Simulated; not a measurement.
# InAs (indium arsenide, wurtzite): relaxing the atoms, single point and phonons, part 2 of 2

The task, for InAs (indium arsenide, wurtzite): 3 runs in a chain (relaxing the atoms, single point and phonons).

DFT r2SCAN, scalar-relativistic, plane waves, PAW. The steps go on from the part before.

**4. Phonons**

It takes the final geometry of step 2.

The input, input.yaml:

```yaml
crystal:
  lattice:
    - [4.2742000001, 0.0, 0.0]
    - [-2.1371, 3.7015657809, 0.0]
    - [0.0, 0.0, 7.025]
  atoms:
    - { symbol: In, position: [0.3333333333, 0.6666666667, 0.000271936] }
    - { symbol: In, position: [0.6666666667, 0.3333333333, 0.500271936] }
    - { symbol: As, position: [0.3333333333, 0.6666666667, 0.374528064] }
    - { symbol: As, position: [0.6666666667, 0.3333333333, 0.874528064] }
scf:
  occupations: { method: gaussian, width: 0.02 }
output:
  eigenvalues: true
hamiltonian:
  xc: r2scan
kpoints:
  mp_grid: { grid: [10, 10, 6] }
basis:
  ecutwfc: 480
phonons:
  method: fd
  supercell: [1, 1, 1]
  amplitude: 0.015
  eigenvectors: true
```

Started as:

```console
$ dft run input.yaml --threads 4 --pin off --max-ram 9216MiB --backend cpu --events-out ev --progress --plain --runs-dir out
```

Log:

```text
Warning: basis.ecutwfc = 480 eV is below the records' recommended 500 eV, and the density's cutoff is lower with it unless basis.ecutrho_ratio is high enough to keep the records' density cutoff: compare with a run at a higher cutoff
Warning: RAYON_NUM_THREADS=4 ignored (pool sized by the plan → 4); use --threads N
Engine: dft, aarch64-unknown-linux-gnu
Pseudopotentials: kind: paw
Pseudopotential: In, paw, valence charge 13, recommended cutoff 500 eV (meta_gga), In.paw
Pseudopotential: As, paw, valence charge 15, recommended cutoff 500 eV (meta_gga), As.paw
Functional definition: r2SCAN
  parameter k0 = 0.174
  parameter k1 = 0.065
  parameter a1 = 4.9479
  exchange = r2scan_x(k0 = k0, k1 = k1, a1 = a1)
  correlation = r2scan_c
Crystal: 4 atoms, lattice volume = 111.144 Å³
Basis set: ecut = 480 eV, 2671 PW (Γ), exchange–correlation on 160×160×270 points (125 copies of the dense FFT grid, shifted against one another)
Bands: 34, of which v1, the nominal top of the filled ones, is band 28 counted from 1 (27 counted from 0)
Symmetry: 12 space group operations
k-points: 56 of 600 (time reversal used)
Non-local potential: In, projectors of the file, l = 0: 2, l = 1: 2, l = 2: 2, l = 3: 2
Non-local potential: As, projectors of the file, l = 0: 2, l = 1: 2, l = 2: 3, l = 3: 1
PAW form: soft (Blöchl's): semilocal exchange-correlation on the pseudo side does not see the compensation charge
PAW frozen core: In, regenerated for the run's functional (the file was generated under x = pbe(κ = 0.804, μ = 0.2195149727645171), c = pbe(β = 0.06672455060314922))
PAW frozen core: As, regenerated for the run's functional (the file was generated under x = pbe(κ = 0.804, μ = 0.2195149727645171), c = pbe(β = 0.06672455060314922))
PAW one-centre angular grid: In, 590 points (default); XC on 289 of its mesh's 2783 points in the sphere
PAW one-centre angular grid: As, 590 points (default); XC on 160 Gauss nodes
Initial density: superposition of atomic densities (neutral atoms: chi_scale 0, normalization atom), corrected by the library's trained network
Initial wavefunctions: pseudopotential atomic-orbital guess
Functional: x = r2scan, c = r2scan; τ floored in thin density (d = 2e-4 eV/Å³)
SCF iter   1: F=—  HF=-20954.299191 eV  |F-HF|=—  |Δ(HF+E_count)|=         —  Δρ=6.02e-3  dr2=2.23e-2  dr2_τ=1.66e-2  ethr=1.77e-3  ⟨swp⟩=6.9  Hψ=8486  notcnv=0
preconditioner: auto → Resta (q_TF=auto, 2.434 Å⁻¹)  ε∞=3.1  [insulator: Δε(μ)=0.230 eV  Ē_g=14.749 eV  σ=0.020 eV  W_gap=1.00  n_scr=22 (ndim 8)  ℏωp=21.1 eV  f_vac=0.098  D(μ)=0.00/eV (n_scr^D=0)  ε∞_Penn≈3.1]
SCF iter   2: F=—  HF=-20954.313977 eV  |F-HF|=—  |Δ(HF+E_count)|=   1.48e-2  Δρ=2.46e-3  dr2=4.08e-3  dr2_τ=1.46e-4  ethr=3.98e-5  ⟨swp⟩=3.0  Hψ=4417  notcnv=0  defer=80
SCF iter   3: F=—  HF=-20954.314417 eV  |F-HF|=—  |Δ(HF+E_count)|=   4.40e-4  Δρ=8.65e-4  dr2=7.59e-4  dr2_τ=1.32e-5  ethr=7.29e-6  ⟨swp⟩=3.0  Hψ=3081  notcnv=0  defer=80
SCF iter   4: F=—  HF=-20954.314563 eV  |F-HF|=—  |Δ(HF+E_count)|=   1.46e-4  Δρ=2.21e-4  dr2=6.07e-5  dr2_τ=1.47e-6  ethr=1.35e-6  ⟨swp⟩=2.4  Hψ=3251  notcnv=0  defer=80
SCF iter   5: F=—  HF=-20954.314582 eV  |F-HF|=—  |Δ(HF+E_count)|=   1.94e-5  Δρ=6.51e-5  dr2=6.03e-6  dr2_τ=8.45e-8  ethr=1.08e-7  ⟨swp⟩=2.0  Hψ=3392  notcnv=0  defer=80
SCF iter   6: F=—  HF=-20954.314584 eV  |F-HF|=—  |Δ(HF+E_count)|=   1.59e-6  Δρ=1.01e-5  dr2=1.13e-7  dr2_τ=2.82e-9  ethr=1.08e-8  ⟨swp⟩=2.0  Hψ=2650  notcnv=0  defer=80
SCF iter   7: F=—  HF=-20954.314584 eV  |F-HF|=—  |Δ(HF+E_count)|=   8.53e-7  Δρ=2.40e-6  dr2=6.00e-9  dr2_τ=1.96e-10  ethr=2.02e-10  ⟨swp⟩=2.0  Hψ=3392  notcnv=0  defer=80
SCF iter   8: F=-20954.314584 eV  HF=-20954.314584 eV  |F-HF|=1.93e-10  |Δ(HF+E_count)|=   1.15e-9  Δρ=4.02e-7  dr2=1.64e-10  dr2_τ=1.01e-11  ethr=1.79e-12  ⟨swp⟩=10.0  Hψ=8348  notcnv=0
SCF 1 converged in 8 iterations: F = -20954.314584 eV  dr2 = 1.64e-10
Initial density: handed on by an earlier stage of this run
Initial wavefunctions: those handed on with the density
iter 1 solved again at ethr=1.00e-12 eV; its pass at ethr=3.10e-3 eV (dr2=1.64e-10 eV) is discarded
SCF iter   1: F=—  HF=-20954.314584 eV  |F-HF|=—  |Δ(HF+E_count)|=         —  Δρ=4.02e-7  dr2=1.64e-10  dr2_τ=1.01e-11  ethr=1.00e-12  ⟨swp⟩=3.1  Hψ=8525  notcnv=0
preconditioner: auto → Resta (q_TF=auto, 2.434 Å⁻¹)  ε∞=3.1  [insulator: Δε(μ)=0.272 eV  Ē_g=14.683 eV  σ=0.020 eV  W_gap=1.00  n_scr=22 (ndim 8)  ℏωp=21.1 eV  f_vac=0.092  D(μ)=0.00/eV (n_scr^D=0)  ε∞_Penn≈3.1]
SCF iter   2: F=-20954.314584 eV  HF=-20954.314584 eV  |F-HF|=9.82e-11  |Δ(HF+E_count)|=  1.35e-10  Δρ=2.45e-7  dr2=6.70e-11  dr2_τ=9.09e-13  ethr=1.00e-12  ⟨swp⟩=3.9  Hψ=5362  notcnv=0
SCF 2 converged in 2 iterations: F = -20954.314584 eV  dr2 = 6.70e-11
Symmetry: 2 space group operations
k-points: 172 of 600 (time reversal used)
iter 1 solved again at ethr=3.62e-7 eV; its pass at ethr=3.10e-3 eV (dr2=2.03e-4 eV) is discarded
SCF iter   1: F=—  HF=-20954.313621 eV  |F-HF|=—  |Δ(HF+E_count)|=         —  Δρ=2.13e-4  dr2=9.79e-5  dr2_τ=4.04e-6  ethr=3.62e-7  ⟨swp⟩=2.8  Hψ=31053  notcnv=0  defer=236
preconditioner: auto → Resta (q_TF=auto, 2.434 Å⁻¹)  ε∞=3.1  [insulator: Δε(μ)=0.256 eV  Ē_g=14.682 eV  σ=0.020 eV  W_gap=1.00  n_scr=22 (ndim 8)  ℏωp=21.1 eV  f_vac=0.092  D(μ)=0.00/eV (n_scr^D=0)  ε∞_Penn≈3.1]
SCF iter   2: F=—  HF=-20954.313638 eV  |F-HF|=—  |Δ(HF+E_count)|=   1.69e-5  Δρ=1.20e-4  dr2=2.16e-5  dr2_τ=5.12e-7  ethr=1.75e-7  ⟨swp⟩=2.0  Hψ=6574  notcnv=0  defer=236
SCF iter   3: F=—  HF=-20954.313645 eV  |F-HF|=—  |Δ(HF+E_count)|=   7.82e-6  Δρ=4.02e-5  dr2=2.30e-6  dr2_τ=8.86e-8  ethr=3.86e-8  ⟨swp⟩=2.0  Hψ=7177  notcnv=0  defer=236
SCF iter   4: F=—  HF=-20954.313647 eV  |F-HF|=—  |Δ(HF+E_count)|=   2.11e-6  Δρ=7.60e-6  dr2=1.05e-7  dr2_τ=5.66e-9  ethr=4.11e-9  ⟨swp⟩=2.0  Hψ=8448  notcnv=0  defer=236
SCF iter   5: F=—  HF=-20954.313648 eV  |F-HF|=—  |Δ(HF+E_count)|=   6.02e-8  Δρ=2.26e-6  dr2=7.23e-9  dr2_τ=7.29e-10  ethr=1.87e-10  ⟨swp⟩=2.0  Hψ=8694  notcnv=0  defer=236
SCF iter   6: F=—  HF=-20954.313648 eV  |F-HF|=—  |Δ(HF+E_count)|=   4.55e-9  Δρ=6.78e-7  dr2=5.24e-10  dr2_τ=7.27e-11  ethr=1.29e-11  ⟨swp⟩=2.0  Hψ=10428  notcnv=0  defer=236
SCF iter   7: F=—  HF=-20954.313648 eV  |F-HF|=—  |Δ(HF+E_count)|=  1.56e-10  Δρ=2.03e-7  dr2=5.93e-11  dr2_τ=2.11e-12  ethr=1.00e-12  ⟨swp⟩=5.0  Hψ=21743  notcnv=0
SCF iter   8: F=-20954.313648 eV  HF=-20954.313648 eV  |F-HF|=1.46e-11  |Δ(HF+E_count)|=  3.27e-11  Δρ=7.74e-8  dr2=7.35e-12  dr2_τ=3.96e-13  ethr=1.00e-12  ⟨swp⟩=4.0  Hψ=20984  notcnv=0
SCF 3 converged in 8 iterations: F = -20954.313648 eV  dr2 = 7.35e-12
iter 1 solved again at ethr=1.07e-9 eV; its pass at ethr=3.10e-3 eV (dr2=6.01e-7 eV) is discarded
SCF iter   1: F=—  HF=-20954.313635 eV  |F-HF|=—  |Δ(HF+E_count)|=         —  Δρ=5.06e-5  dr2=1.35e-6  dr2_τ=2.47e-5  ethr=1.07e-9  ⟨swp⟩=3.5  Hψ=28760  notcnv=0  defer=233
preconditioner: auto → Resta (q_TF=auto, 2.434 Å⁻¹)  ε∞=3.1  [insulator: Δε(μ)=0.268 eV  Ē_g=14.682 eV  σ=0.020 eV  W_gap=1.00  n_scr=22 (ndim 8)  ℏωp=21.1 eV  f_vac=0.092  D(μ)=0.00/eV (n_scr^D=0)  ε∞_Penn≈3.1]
SCF iter   2: F=—  HF=-20954.313648 eV  |F-HF|=—  |Δ(HF+E_count)|=   1.29e-5  Δρ=2.03e-5  dr2=1.92e-7  dr2_τ=7.26e-9  ethr=1.07e-9  ⟨swp⟩=3.0  Hψ=9244  notcnv=0  defer=233
SCF iter   3: F=—  HF=-20954.313648 eV  |F-HF|=—  |Δ(HF+E_count)|=   5.89e-8  Δρ=7.93e-6  dr2=2.46e-8  dr2_τ=2.32e-9  ethr=3.44e-10  ⟨swp⟩=2.0  Hψ=8695  notcnv=0  defer=233
SCF iter   4: F=—  HF=-20954.313648 eV  |F-HF|=—  |Δ(HF+E_count)|=   1.93e-8  Δρ=2.30e-6  dr2=5.98e-9  dr2_τ=1.74e-10  ethr=4.40e-11  ⟨swp⟩=2.0  Hψ=10390  notcnv=0  defer=233
SCF iter   5: F=—  HF=-20954.313648 eV  |F-HF|=—  |Δ(HF+E_count)|=   1.14e-9  Δρ=7.26e-7  dr2=9.22e-10  dr2_τ=1.03e-11  ethr=1.07e-11  ⟨swp⟩=2.0  Hψ=10420  notcnv=0  defer=233
SCF iter   6: F=—  HF=-20954.313648 eV  |F-HF|=—  |Δ(HF+E_count)|=  2.80e-10  Δρ=4.02e-7  dr2=2.86e-10  dr2_τ=2.88e-12  ethr=1.65e-12  ⟨swp⟩=2.3  Hψ=9126  notcnv=0  defer=233
SCF iter   7: F=-20954.313648 eV  HF=-20954.313648 eV  |F-HF|=1.09e-11  |Δ(HF+E_count)|=  9.46e-11  Δρ=5.73e-8  dr2=5.59e-12  dr2_τ=2.48e-13  ethr=1.00e-12  ⟨swp⟩=4.9  Hψ=19564  notcnv=0
SCF 4 converged in 7 iterations: F = -20954.313648 eV  dr2 = 5.59e-12
iter 1 solved again at ethr=1.11e-7 eV; its pass at ethr=3.10e-3 eV (dr2=6.23e-5 eV) is discarded
SCF iter   1: F=—  HF=-20954.313556 eV  |F-HF|=—  |Δ(HF+E_count)|=         —  Δρ=1.98e-4  dr2=5.35e-5  dr2_τ=3.44e-6  ethr=1.11e-7  ⟨swp⟩=3.0  Hψ=30157  notcnv=0  defer=236
preconditioner: auto → Resta (q_TF=auto, 2.434 Å⁻¹)  ε∞=3.1  [insulator: Δε(μ)=0.271 eV  Ē_g=14.683 eV  σ=0.020 eV  W_gap=1.00  n_scr=22 (ndim 8)  ℏωp=21.1 eV  f_vac=0.092  D(μ)=0.00/eV (n_scr^D=0)  ε∞_Penn≈3.1]
SCF iter   2: F=—  HF=-20954.313584 eV  |F-HF|=—  |Δ(HF+E_count)|=   2.82e-5  Δρ=1.16e-4  dr2=1.47e-5  dr2_τ=3.60e-7  ethr=9.55e-8  ⟨swp⟩=2.0  Hψ=6686  notcnv=0  defer=236
SCF iter   3: F=—  HF=-20954.313595 eV  |F-HF|=—  |Δ(HF+E_count)|=   1.10e-5  Δρ=2.85e-5  dr2=9.81e-7  dr2_τ=5.45e-8  ethr=2.62e-8  ⟨swp⟩=2.5  Hψ=8551  notcnv=0  defer=236
SCF iter   4: F=—  HF=-20954.313596 eV  |F-HF|=—  |Δ(HF+E_count)|=   1.10e-6  Δρ=6.75e-6  dr2=7.14e-8  dr2_τ=2.74e-9  ethr=1.75e-9  ⟨swp⟩=2.1  Hψ=8758  notcnv=0  defer=236
SCF iter   5: F=—  HF=-20954.313596 eV  |F-HF|=—  |Δ(HF+E_count)|=   4.65e-8  Δρ=2.21e-6  dr2=8.22e-9  dr2_τ=5.33e-10  ethr=1.28e-10  ⟨swp⟩=2.0  Hψ=10428  notcnv=0  defer=236
SCF iter   6: F=—  HF=-20954.313596 eV  |F-HF|=—  |Δ(HF+E_count)|=   3.48e-9  Δρ=9.59e-7  dr2=1.15e-9  dr2_τ=4.37e-11  ethr=1.47e-11  ⟨swp⟩=2.0  Hψ=10428  notcnv=0  defer=236
SCF iter   7: F=—  HF=-20954.313596 eV  |F-HF|=—  |Δ(HF+E_count)|=  9.39e-10  Δρ=3.43e-7  dr2=1.36e-10  dr2_τ=1.34e-11  ethr=2.06e-12  ⟨swp⟩=2.0  Hψ=10428  notcnv=0  defer=236
SCF iter   8: F=-20954.313596 eV  HF=-20954.313596 eV  |F-HF|=1.46e-11  |Δ(HF+E_count)|=  1.46e-10  Δρ=6.96e-8  dr2=5.37e-12  dr2_τ=5.16e-13  ethr=1.00e-12  ⟨swp⟩=4.2  Hψ=18028  notcnv=0
SCF 5 converged in 8 iterations: F = -20954.313596 eV  dr2 = 5.37e-12
iter 1 solved again at ethr=7.79e-10 eV; its pass at ethr=3.10e-3 eV (dr2=4.36e-7 eV) is discarded
SCF iter   1: F=—  HF=-20954.313619 eV  |F-HF|=—  |Δ(HF+E_count)|=         —  Δρ=3.33e-5  dr2=3.92e-7  dr2_τ=1.73e-6  ethr=7.79e-10  ⟨swp⟩=3.0  Hψ=31226  notcnv=0  defer=235
preconditioner: auto → Resta (q_TF=auto, 2.434 Å⁻¹)  ε∞=3.1  [insulator: Δε(μ)=0.259 eV  Ē_g=14.682 eV  σ=0.020 eV  W_gap=1.00  n_scr=22 (ndim 8)  ℏωp=21.1 eV  f_vac=0.092  D(μ)=0.00/eV (n_scr^D=0)  ε∞_Penn≈3.1]
SCF iter   2: F=—  HF=-20954.313619 eV  |F-HF|=—  |Δ(HF+E_count)|=   2.62e-7  Δρ=1.77e-5  dr2=1.09e-7  dr2_τ=1.98e-9  ethr=7.01e-10  ⟨swp⟩=2.0  Hψ=6983  notcnv=0  defer=235
SCF iter   3: F=—  HF=-20954.313619 eV  |F-HF|=—  |Δ(HF+E_count)|=   2.24e-8  Δρ=2.07e-6  dr2=4.44e-9  dr2_τ=2.31e-10  ethr=1.95e-10  ⟨swp⟩=2.0  Hψ=6721  notcnv=0  defer=235
SCF iter   4: F=—  HF=-20954.313619 eV  |F-HF|=—  |Δ(HF+E_count)|=  7.13e-10  Δρ=8.16e-7  dr2=9.45e-10  dr2_τ=9.39e-12  ethr=7.92e-12  ⟨swp⟩=2.0  Hψ=9607  notcnv=0  defer=235
SCF iter   5: F=—  HF=-20954.313619 eV  |F-HF|=—  |Δ(HF+E_count)|=  4.29e-10  Δρ=2.67e-7  dr2=1.60e-10  dr2_τ=7.84e-12  ethr=1.69e-12  ⟨swp⟩=2.0  Hψ=9912  notcnv=0  defer=235
SCF iter   6: F=-20954.313619 eV  HF=-20954.313619 eV  |F-HF|=7.28e-12  |Δ(HF+E_count)|=  9.09e-11  Δρ=1.14e-7  dr2=1.42e-11  dr2_τ=1.66e-13  ethr=1.00e-12  ⟨swp⟩=4.4  Hψ=20567  notcnv=0
SCF 6 converged in 6 iterations: F = -20954.313619 eV  dr2 = 1.42e-11
SCF converged after 2 iterations
Free energy (F): -20954.314584 eV
Harris-Foulkes:  -20954.314584 eV  (|F-HF|=9.82e-11)
Internal energy: -20954.314584 eV  (E = F + TS)
E sigma→0 (E₀):  -20954.314584 eV
Fermi energy:    7.733269 eV
--- Per-component energies (eV) ---
  E_band       = -664.062682
  E_kinetic    = 693.487238
  E_local      = -6585.205612  (includes V_loc(G=0)·N_el)
  E_nonlocal   = -603.925142
  E_hartree    = 3189.282664
  E_xc         = -550.080040
  E_vxc        = -381.787437  (∫ρ·V_xc dr)
  E_paw        = -12066.312879  (= ΣΔE_a)
  E_vpaw       = -188.703251  (= ΣTr[D̂ρ^β])
  E_aug_tail   = 0.000012  (compensation charges beyond the density's cutoff)
  E_vtau       = 23.506158  (kinetic-family band-sum trace: ∫τ·v_τ [+ j·A + Jᵃ·Aᵃ] dr)
  E_ewald      = -5030.577102
  E_core_change = -0.983724  (= ΣΔE_core)
  E_smearing   = -0.000000  (= −TS)
  E_closure    = 0.000000  (closes the sum)
  Σ components = -20954.314584   (vs F -20954.314584, Δ=0.00e0)
--- Forces (eV/Å), atoms counted from 1 ---
  atom   1  In    -0.00000000    -0.00000000    -0.00004669
  atom   2  In     0.00000000     0.00000000    -0.00004669
  atom   3  As    -0.00000000    -0.00000000     0.00004577
  atom   4  As     0.00000000     0.00000000     0.00004577
  max |Σ_I F_I| component: 1.83e-6 eV/Å
--- Band table (eV; the first three rows and the last of 56) ---
  k-point 0: bands = ["-28.0321", "-28.0321", "-28.0297", "-28.0297", "-28.0297", "-28.0297", "-28.0204", "-28.0204", "-28.0200", "-28.0200", "-7.4709", "-7.3402", "-7.3350", "-7.3350", "-7.3130", "-7.3130", "-7.2160", "-7.2160", "-7.1931", "-7.1931", "-4.7215", "-3.1965", "1.6878", "6.5235", "6.5235", "7.4679", "7.5967", "7.5967", "7.8688", "8.6835", "11.7071", "11.7071", "12.0241", "13.3351"]
  k-point 1: bands = ["-28.0321", "-28.0321", "-28.0297", "-28.0297", "-28.0297", "-28.0297", "-28.0204", "-28.0204", "-28.0201", "-28.0201", "-7.4628", "-7.3497", "-7.3338", "-7.3338", "-7.3147", "-7.3147", "-7.2143", "-7.2143", "-7.1944", "-7.1944", "-4.6465", "-3.3469", "1.9795", "6.3601", "6.5831", "6.5831", "7.5077", "7.5077", "8.7570", "8.8071", "11.7888", "11.7888", "11.9080", "13.1679"]
  k-point 2: bands = ["-28.0321", "-28.0321", "-28.0297", "-28.0297", "-28.0297", "-28.0297", "-28.0203", "-28.0203", "-28.0201", "-28.0201", "-7.4401", "-7.3750", "-7.3303", "-7.3303", "-7.3193", "-7.3193", "-7.2096", "-7.2096", "-7.1981", "-7.1981", "-4.4295", "-3.7005", "2.7511", "5.0590", "6.7526", "6.7526", "7.2811", "7.2811", "8.9664", "9.3643", "12.0205", "12.0205", "12.1156", "12.7865"]
  k-point 55: bands = ["-28.0318", "-28.0318", "-28.0298", "-28.0298", "-28.0296", "-28.0296", "-28.0201", "-28.0201", "-28.0200", "-28.0200", "-7.4984", "-7.4984", "-7.2863", "-7.2863", "-7.2824", "-7.2824", "-7.2117", "-7.2117", "-7.2039", "-7.2039", "-2.7732", "-2.7732", "1.7679", "1.7679", "4.3822", "4.3822", "6.0398", "6.0398", "10.1088", "10.1088", "12.5111", "12.5111", "13.4249", "13.4249"]
--- Phonons: 4 displaced members + reference (amplitude 0.015 Å, Σ member SCF iterations 29) ---
  symmetry images taken by strict's conditions (phonons.symmetry_images: auto; settled by no image being taken that strict refuses)
  ASR residual: 1.538e-3 → 0.000e0 eV/Å²; symmetrization residual: 1.582e-3 eV/Å²
  largest component of a force at the reference: 4.7e-5 eV/Å
  ASR residual per site (eV/Å²): 1.53e-3 1.53e-3 1.54e-3 1.54e-3
  Γ frequencies (cm⁻¹): 0.00 0.00 0.00 39.81 39.81 154.23 213.30 214.82 214.82 216.03 219.01 219.01
  density of states and harmonic sums: on the 17×17×9 q-mesh, interpolated from the force constants of a 1×1×1 supercell (no non-analytic term)
  largest difference from the sums on the solved wave vectors: F 4.34e-1 eV, S 6.93e-4 and C_V 2.58e-4 eV/K
  zero-point energy: 0.112282 eV/cell   skipped modes (ω ≤ 0): 3   left out of the sums: 9.61e-5 of the cell's modes: C_V's classical limit lies that fraction below 3 k_B per atom; for a crystal, a wire or a layer, F and S can be off by more, and a phonons.interpolated_qmesh denser along its periods is the remedy for the sampling
```

Run time: 2.5 min. Hardware: 4 threads of Arm Neoverse V1, shared host; peak memory 1.2 GiB.

Optical levels at the zone centre, without the three acoustic modes (i: imaginary):

| cm⁻¹ | THz | modes |
| --- | --- | --- |
| 40 | 1.19 | 2 |
| 154 | 4.62 | 1 |
| 213 | 6.39 | 1 |
| 215 | 6.44 | 2 |
| 216 | 6.48 | 1 |
| 219 | 6.57 | 2 |

Displacements in the lowest optical mode (40 cm⁻¹), eigenvector over the root of the mass, scaled so that the longest move is 1. It is one member of a degenerate level, so its direction within the level is arbitrary.

| atom | x | y | z |
| --- | --- | --- | --- |
| In1 | 0.00 | 1.00 | 0.00 |
| In2 | 0.00 | -1.00 | 0.00 |
| As3 | 0.00 | -0.93 | 0.00 |
| As4 | 0.00 | 0.93 | 0.00 |

Displacements in the highest mode (219 cm⁻¹), eigenvector over the root of the mass, scaled so that the longest move is 1. It is one member of a degenerate level, so its direction within the level is arbitrary.

| atom | x | y | z |
| --- | --- | --- | --- |
| In1 | 0.00 | -0.65 | 0.00 |
| In2 | 0.00 | -0.65 | 0.00 |
| As3 | 0.00 | 1.00 | 0.00 |
| As4 | 0.00 | 1.00 | 0.00 |

**5. The runs side by side**

This closing draws on all 2 parts.

| step | volume (Å³/atom) | pressure (GPa) | energy above the lowest (meV/atom) | gap on the mesh (eV) | time |
| --- | --- | --- | --- | --- | --- |
| 2 | 27.79 | 1.5 | 0.0 | 0.27 | 52 s |
| 3 | 27.79 | 1.5 | 0.0 | 0.27 | 14 s |

```
                                 quantity           value
optical modes at Γ (without the LO field)  40 to 219 cm⁻¹
```

In words: No zone-centre mode is imaginary. That tests stability at Γ alone. These are transverse frequencies: in a polar insulator the field of longitudinal modes, left out here, lifts some of them. The settings are coarse, so take the values as rough.

Spin-orbit coupling is left out, though the cell holds In; it can move the gap.
